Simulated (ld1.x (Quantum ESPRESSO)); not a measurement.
# Pseudopotential generation for Lu: PAW, PBE, part 2 of 2

Task: generate the file, and judge it by its errors in other configurations, its logarithmic derivatives, its ghosts and its cutoff.

ld1.x (Quantum ESPRESSO) 7.5; PBE, scalar-relativistic. Step numbers count through all parts.

## Step 3: Transferability test

The input, Lu.test.in:

```
 &input
   title='Lu', zed=71., rel=1, dft='PBE', iswitch=2,
   config='[Xe] 4f14 5d1 6s2 6p0'
 /
 &test
   file_pseudo='Lu.UPF', nconf=8,
   configts(1)='4f14 5d1 6s2 6p0',
   configts(2)='4f14 5d1 6s1 6p0',
   configts(3)='4f14 5d1 6s0 6p0',
   configts(4)='4f14 5d0 6s0 6p0',
   configts(5)='4f14 5d1 6s0 6p2',
   configts(6)='4f14 5d2 6s0 6p0',
   configts(7)='4f13 5d1 6s2 6p0',
   configts(8)='4f14 5d1 6s0 6p1'
 /
```

Started as:

```
$ ld1.x < Lu.test.in > Lu.test.out
```

Lu.test.out, the pseudopotential blocks, each with the warnings that came before it:

```text
     ---------------------- Testing the pseudopotential ----------------------

     Lu
     scalar relativistic calculation

     atomic number is 71.00   valence charge is 17.00
     dft =SLA  PW   PBX  PBC   lsd =0 sic =0 latt =0  beta=0.20 tr2=1.0E-14
     mesh =1271 r(mesh) = 100.71756 xmin = -7.00 dx = 0.01250

     n l     nl             e AE (Ry)        e PS (Ry)    De AE-PS (Ry)
     4 3     4F   1(14.00)       -0.70733       -0.70737        0.00004
     3 2     5D   1( 1.00)       -0.12857       -0.12858        0.00001
     1 0     6S   1( 2.00)       -0.34244       -0.34244        0.00000
     2 1     6P   1( 0.00)       -0.09884       -0.09884       -0.00000

     eps = 7.3E-15  iter =  6

     Etot =  -29126.697660 Ry,  -14563.348830 Ha, -396288.910042 eV
     Etotps =  -832.451255 Ry,    -416.225627 Ha,  -11326.076315 eV

     Ekin =     817.410068 Ry,     408.705034 Ha,   11121.430543 eV
     Encl =   -1337.040537 Ry,    -668.520268 Ha,  -18191.363234 eV
     Ehrt =     287.468437 Ry,     143.734219 Ha,    3911.207341 eV
     Ecxc =    -600.289224 Ry,    -300.144612 Ha,   -8167.350965 eV
     (Ecc =    -129.460324 Ry,     -64.730162 Ha,   -1761.397439 eV)

     ---------------------- End of pseudopotential test ----------------------

     ---------------------- Testing the pseudopotential ----------------------

     Lu
     scalar relativistic calculation

     atomic number is 71.00   valence charge is 17.00
     dft =SLA  PW   PBX  PBC   lsd =0 sic =0 latt =0  beta=0.20 tr2=1.0E-14
     mesh =1271 r(mesh) = 100.71756 xmin = -7.00 dx = 0.01250

     n l     nl             e AE (Ry)        e PS (Ry)    De AE-PS (Ry)
     4 3     4F   1(14.00)       -1.20018       -1.21891        0.01873  !
     3 2     5D   1( 1.00)       -0.57837       -0.58435        0.00598  !
     1 0     6S   1( 1.00)       -0.75043       -0.74088       -0.00955  !
     2 1     6P   1( 0.00)       -0.44222       -0.42438       -0.01784  !

     eps = 3.9E-15  iter = 12

     Etot =  -29126.156336 Ry,  -14563.078168 Ha, -396281.544964 eV
     Etotps =  -831.913706 Ry,    -415.956853 Ha,  -11318.762590 eV
     dEtot_ae =       0.541323 Ry
     dEtot_ps =       0.537549 Ry,   Delta E=       0.003774 Ry

     Ekin =     814.742224 Ry,     407.371112 Ha,   11085.132676 eV
     Encl =   -1325.913956 Ry,    -662.956978 Ha,  -18039.978395 eV
     Ehrt =     279.159223 Ry,     139.579611 Ha,    3798.154720 eV
     Ecxc =    -599.901197 Ry,    -299.950598 Ha,   -8162.071590 eV
     (Ecc =    -129.460324 Ry,     -64.730162 Ha,   -1761.397439 eV)

     ---------------------- End of pseudopotential test ----------------------

     ---------------------- Testing the pseudopotential ----------------------

     Lu
     scalar relativistic calculation

     atomic number is 71.00   valence charge is 17.00
     dft =SLA  PW   PBX  PBC   lsd =0 sic =0 latt =0  beta=0.20 tr2=1.0E-14
     mesh =1271 r(mesh) = 100.71756 xmin = -7.00 dx = 0.01250

     n l     nl             e AE (Ry)        e PS (Ry)    De AE-PS (Ry)
     4 3     4F   1(14.00)       -1.78679       -1.84082        0.05403  !
     3 2     5D   1( 1.00)       -1.10711       -1.11982        0.01271  !
     1 0     6S   1( 0.00)       -1.21097       -1.16394       -0.04702  !
     2 1     6P   1( 0.00)       -0.83773       -0.73962       -0.09810  !

     eps = 2.4E-15  iter = 11

     Etot =  -29125.180370 Ry,  -14562.590185 Ha, -396268.266270 eV
     Etotps =  -830.961633 Ry,    -415.480816 Ha,  -11305.808972 eV
     dEtot_ae =       1.517289 Ry
     dEtot_ps =       1.489622 Ry,   Delta E=       0.027667 Ry

     Ekin =     809.752832 Ry,     404.876416 Ha,   11017.248540 eV
     Encl =   -1310.933874 Ry,    -655.466937 Ha,  -17836.163990 eV
     Ehrt =     269.635790 Ry,     134.817895 Ha,    3668.581810 eV
     Ecxc =    -599.416381 Ry,    -299.708191 Ha,   -8155.475333 eV
     (Ecc =    -129.460324 Ry,     -64.730162 Ha,   -1761.397439 eV)

     ---------------------- End of pseudopotential test ----------------------

     ---------------------- Testing the pseudopotential ----------------------

     Lu
     scalar relativistic calculation

     atomic number is 71.00   valence charge is 17.00
     dft =SLA  PW   PBX  PBC   lsd =0 sic =0 latt =0  beta=0.20 tr2=1.0E-14
     mesh =1271 r(mesh) = 100.71756 xmin = -7.00 dx = 0.01250

     n l     nl             e AE (Ry)        e PS (Ry)    De AE-PS (Ry)
     4 3     4F   1(14.00)       -2.66105       -2.77411        0.11306  !
     3 2     5D   1( 0.00)       -1.84397       -1.89159        0.04762  !
     1 0     6S   1( 0.00)       -1.80314       -1.77689       -0.02624  !
     2 1     6P   1( 0.00)       -1.33444       -1.25701       -0.07743  !

     eps = 8.8E-17  iter =  9

     Etot =  -29123.713530 Ry,  -14561.856765 Ha, -396248.308892 eV
     Etotps =  -829.466091 Ry,    -414.733046 Ha,  -11285.461093 eV
     dEtot_ae =       2.984130 Ry
     dEtot_ps =       2.985164 Ry,   Delta E=      -0.001034 Ry

     Ekin =     808.215993 Ry,     404.107997 Ha,   10996.338782 eV
     Encl =   -1295.116114 Ry,    -647.558057 Ha,  -17620.952408 eV
     Ehrt =     256.123922 Ry,     128.061961 Ha,    3484.743477 eV
     Ecxc =    -598.689892 Ry,    -299.344946 Ha,   -8145.590944 eV
     (Ecc =    -129.460324 Ry,     -64.730162 Ha,   -1761.397439 eV)

     ---------------------- End of pseudopotential test ----------------------

     ---------------------- Testing the pseudopotential ----------------------

     Lu
     scalar relativistic calculation

     atomic number is 71.00   valence charge is 17.00
     dft =SLA  PW   PBX  PBC   lsd =0 sic =0 latt =0  beta=0.20 tr2=1.0E-14
     mesh =1271 r(mesh) = 100.71756 xmin = -7.00 dx = 0.01250

     n l     nl             e AE (Ry)        e PS (Ry)    De AE-PS (Ry)
     4 3     4F   1(14.00)       -0.91416       -0.90288       -0.01128  !
     3 2     5D   1( 1.00)       -0.28283       -0.27795       -0.00488
     1 0     6S   1( 0.00)       -0.45758       -0.45863        0.00104
     2 1     6P   1( 2.00)       -0.18560       -0.18749        0.00190

     eps = 2.8E-15  iter = 29

     Etot =  -29126.180936 Ry,  -14563.090468 Ha, -396281.879666 eV
     Etotps =  -831.935253 Ry,    -415.967626 Ha,  -11319.055746 eV
     dEtot_ae =       0.516723 Ry
     dEtot_ps =       0.516002 Ry,   Delta E=       0.000721 Ry

     Ekin =     818.081259 Ry,     409.040630 Ha,   11130.562565 eV
     Encl =   -1334.176557 Ry,    -667.088279 Ha,  -18152.396811 eV
     Ehrt =     284.343305 Ry,     142.171653 Ha,    3868.687756 eV
     Ecxc =    -600.183260 Ry,    -300.091630 Ha,   -8165.909256 eV
     (Ecc =    -129.460324 Ry,     -64.730162 Ha,   -1761.397439 eV)

     ---------------------- End of pseudopotential test ----------------------

     ---------------------- Testing the pseudopotential ----------------------

     Lu
     scalar relativistic calculation

     atomic number is 71.00   valence charge is 17.00
     dft =SLA  PW   PBX  PBC   lsd =0 sic =0 latt =0  beta=0.20 tr2=1.0E-14
     mesh =1271 r(mesh) = 100.71756 xmin = -7.00 dx = 0.01250

     n l     nl             e AE (Ry)        e PS (Ry)    De AE-PS (Ry)
     4 3     4F   1(14.00)       -1.07155       -1.09594        0.02439  !
     3 2     5D   1( 2.00)       -0.50032       -0.49931       -0.00101
     1 0     6S   1( 0.00)       -0.69895       -0.65656       -0.04239  !
     2 1     6P   1( 0.00)       -0.40959       -0.34392       -0.06567  !

     eps = 1.2E-15  iter = 18

     Etot =  -29125.970615 Ry,  -14562.985308 Ha, -396279.018100 eV
     Etotps =  -831.756175 Ry,    -415.878088 Ha,  -11316.619273 eV
     dEtot_ae =       0.727044 Ry
     dEtot_ps =       0.695080 Ry,   Delta E=       0.031965 Ry

     Ekin =     810.496358 Ry,     405.248179 Ha,   11027.364720 eV
     Encl =   -1323.368037 Ry,    -661.684019 Ha,  -18005.339406 eV
     Ehrt =     281.058601 Ry,     140.529300 Ha,    3823.997071 eV
     Ecxc =    -599.943096 Ry,    -299.971548 Ha,   -8162.641658 eV
     (Ecc =    -129.460324 Ry,     -64.730162 Ha,   -1761.397439 eV)

     ---------------------- End of pseudopotential test ----------------------

     Warning: n=2, l=1 expected 0 nodes, found 1
     Warning: n=4, l=3 expected 0 nodes, found 1
     ---------------------- Testing the pseudopotential ----------------------

     Lu
     scalar relativistic calculation

     atomic number is 71.00   valence charge is 17.00
     dft =SLA  PW   PBX  PBC   lsd =0 sic =0 latt =0  beta=0.20 tr2=1.0E-14
     mesh =1271 r(mesh) = 100.71756 xmin = -7.00 dx = 0.01250

     n l     nl             e AE (Ry)        e PS (Ry)    De AE-PS (Ry)
     4 3     4F   1(13.00)       -1.91673       -2.08119        0.16446  !
     3 2     5D   1( 1.00)       -0.79252       -0.81351        0.02099  !
     1 0     6S   1( 2.00)       -0.86047       -0.87826        0.01779  !
     2 1     6P   1( 0.00)       -0.50574       -0.50574        0.00000

     eps = 5.3E-15  iter = 21

     Etot =  -29125.408616 Ry,  -14562.704308 Ha, -396271.371708 eV
     Etotps =  -831.096278 Ry,    -415.548139 Ha,  -11307.640919 eV
     dEtot_ae =       1.289044 Ry
     dEtot_ps =       1.354977 Ry,   Delta E=      -0.065933 Ry

     Ekin =     803.924639 Ry,     401.962320 Ha,   10937.951933 eV
     Encl =   -1303.607888 Ry,    -651.803944 Ha,  -17736.488879 eV
     Ehrt =     266.975317 Ry,     133.487658 Ha,    3632.384233 eV
     Ecxc =    -598.388346 Ry,    -299.194173 Ha,   -8141.488207 eV
     (Ecc =    -129.460324 Ry,     -64.730162 Ha,   -1761.397439 eV)

     ---------------------- End of pseudopotential test ----------------------

     ---------------------- Testing the pseudopotential ----------------------

     Lu
     scalar relativistic calculation

     atomic number is 71.00   valence charge is 17.00
     dft =SLA  PW   PBX  PBC   lsd =0 sic =0 latt =0  beta=0.20 tr2=1.0E-14
     mesh =1271 r(mesh) = 100.71756 xmin = -7.00 dx = 0.01250

     n l     nl             e AE (Ry)        e PS (Ry)    De AE-PS (Ry)
     4 3     4F   1(14.00)       -1.30701       -1.31093        0.00392
     3 2     5D   1( 1.00)       -0.65993       -0.66541        0.00548  !
     1 0     6S   1( 0.00)       -0.81108       -0.81024       -0.00083
     2 1     6P   1( 1.00)       -0.49521       -0.49200       -0.00321

     eps = 5.5E-16  iter = 31

     Etot =  -29125.844210 Ry,  -14562.922105 Ha, -396277.298270 eV
     Etotps =  -831.596781 Ry,    -415.798391 Ha,  -11314.450605 eV
     dEtot_ae =       0.853449 Ry
     dEtot_ps =       0.854474 Ry,   Delta E=      -0.001024 Ry

     Ekin =     816.496649 Ry,     408.248325 Ha,   11109.002846 eV
     Encl =   -1325.910123 Ry,    -662.955061 Ha,  -18039.926237 eV
     Ehrt =     277.710012 Ry,     138.855006 Ha,    3778.437196 eV
     Ecxc =    -599.893319 Ry,    -299.946660 Ha,   -8161.964410 eV
     (Ecc =    -129.460324 Ry,     -64.730162 Ha,   -1761.397439 eV)

     ---------------------- End of pseudopotential test ----------------------
```

Energies count from the reference configuration 4f14 5d1 6s2 6p0; the error is all-electron less pseudo. A star marks tests that logged a warning.

| valence configuration | charge | ΔE all-electron (eV) | error AE − PS (meV) |
| --- | --- | --- | --- |
| 4f14 5d1 6s1 6p0 | +1 | 7.365 | +51 |
| 4f14 5d1 6s0 6p0 | +2 | 20.644 | +376 |
| 4f14 5d0 6s0 6p0 | +3 | 40.601 | -14 |
| 4f14 5d1 6s0 6p2 | 0 | 7.030 | +9.8 |
| 4f14 5d2 6s0 6p0 | +1 | 9.892 | +435 |
| 4f13 5d1 6s2 6p0 * | +1 | 17.538 | -897 |
| 4f14 5d1 6s0 6p1 | +1 | 11.612 | -14 |

## Step 4: Scattering by logarithmic derivatives

Taken from the files of the generation run. The phase is arctan(r·u′/u) with u = r·R, unwrapped, with energies in Ry. A pole is an energy at which the radial function vanishes at the test radius. The pseudo phase is shifted by a multiple of π to meet the all-electron one at the reference energy. Levels narrower than the energy grid can be missing from the poles. The last column is the largest difference on the grid between −1 and +1 Ry.

| channel | radius (bohr) | reference (Ry) | poles AE | poles PS | window around the reference with phases within 0.05 rad (Ry) | largest difference near zero (rad) |
| --- | --- | --- | --- | --- | --- | --- |
| s | 4.74 | -0.34 | -0.09, 2.18 | -0.09, 2.14, 3.87 | below 2.9 | 0.002 |
| p | 4.74 | -0.10 | -2.33, 0.46, 2.95 | 0.46, 2.60 | -2.3 to 1.4 | 0.000 |
| d | 4.74 | -0.13 | -0.03, 1.54, 4.34 | -0.03, 1.53, 4.33 | below 2.6 | 0.032 |
| f | 4.74 | -0.71 | -0.71, 1.33, 3.41 | -0.71, 1.33, 3.40 | below 2.2 | 0.002 |

Phases (rad) along the scan:

```
E (Ry)    d AE    d PS    s AE    s PS
 -3.00   1.448   1.448   1.441   1.441
 -2.52   1.437   1.437   1.427   1.427
 -2.04   1.422   1.422   1.408   1.408
 -1.56   1.400   1.400   1.376   1.376
 -1.08   1.363   1.363   1.310   1.310
 -0.60   1.279   1.279   0.981   0.981
 -0.12  -1.114  -1.115  -1.548  -1.548
  0.36  -2.063  -2.068  -1.810  -1.810
  0.84  -4.272  -4.284  -2.729  -2.731
  1.32  -4.651  -4.654  -4.458  -4.460
  1.80  -4.769  -4.773  -4.647  -4.650
  2.28  -4.908  -4.916  -4.726  -4.733
  2.76  -5.925  -6.045  -4.792  -4.823
  3.24  -7.633  -7.639  -4.903  -5.683
  3.72  -7.780  -7.781  -5.568  -7.807
  4.20  -7.841  -7.841  -7.568  -7.941
  4.68  -7.886  -7.886  -7.748  -8.302
```

## Step 5: Plane-wave convergence, by spherical Bessel functions

This step uses the generator's waves and projectors in a separate script. Basis: spherical Bessel functions vanishing at 20 bohr, q² up to the cutoff; potential fixed at the reference.

All-electron valence levels (Ry): 6s -0.3424, 6p -0.0988, 5d -0.1286, 4f -0.7073. The lowest levels of each channel (Ry) by cutoff; the last column sums, over occupied levels, occupation times the distance from the level at 400 Ry. A positive value at high cutoff is not a bound level.

```
cutoff (Ry)       s #1     s #2      p #1     p #2     d #1     f #1  Σ f·Δε (mRy)
          8   -32.5500  -0.3424   -0.0988   0.0427  -0.1042   0.0969       11284.5
         18  -183.8170  -0.3424   -9.9525  -0.0988  -0.1285   0.0969       11260.0
         35  -193.4273  -0.3424  -12.5935  -0.0988  -0.1286   0.0969       11259.9
         55  -193.5772  -0.3424  -12.6753  -0.0988  -0.1286   0.0969       11259.6
         90  -193.6098  -0.3424  -12.6785  -0.0988  -0.1286  -0.4791        3195.9
        140  -193.6299  -0.3424  -12.6785  -0.0988  -0.1286  -0.7044          41.2
        200  -193.6354  -0.3424  -12.6785  -0.0988  -0.1286  -0.7067           9.0
        230  -193.6366  -0.3424  -12.6785  -0.0988  -0.1286  -0.7071           3.6
        300  -193.6386  -0.3424  -12.6785  -0.0988  -0.1286  -0.7073           1.0
        400  -193.6396  -0.3424  -12.6785  -0.0988  -0.1286  -0.7074           0.0
```

The sum stays within 10 mRy from 200 Ry and within 1 mRy from 300 Ry. The sum leaves out empty levels, which can need more. Ghost test: ghost states, bound below the all-electron valence or empty levels of the same l: s at -2634.6 eV, p at -172.5 eV.

## Step 6: Results

What follows sums up all 2 parts.

```
                                                quantity                                                        value
               cutoffs for 10 and 1 mRy, occupied levels                                            200 Ry and 300 Ry
                                            bound ghosts                            s at -2634.60 eV, p at -172.50 eV
                            largest test error (AE − PS)  -897 meV, for 4f13 5d1 6s2 6p0 (this test logged a warning)
largest phase difference near zero energy, channels read                                                    0.032 rad
         lowest eigenvalue of the overlap (Bessel basis)                                                    0.013 (s)
```

What this shows: It has a bound ghost (s, p), a state that the atom doesn't have, and that rules the file out. The worst unpolarised test, 4f13 5d1 6s2 6p0, is off by 897 meV on 17.5 eV; by total energies transferability rates as poor. By its cutoff, 200 Ry for the looser tolerance, it is very hard. The slowest occupied level is 4f: taken alone it needs 200 Ry to come within 1 mRy, against 12 Ry for 5d. Of the channels read, d scatters worst near zero energy, by up to 0.03 rad. These are tests on the free atom; a crystal test is still owed.

Cost: the calculation behind this took 2.6 s of wall time on one thread of Arm Neoverse V2. The machine was shared with other jobs, which can slow a run.
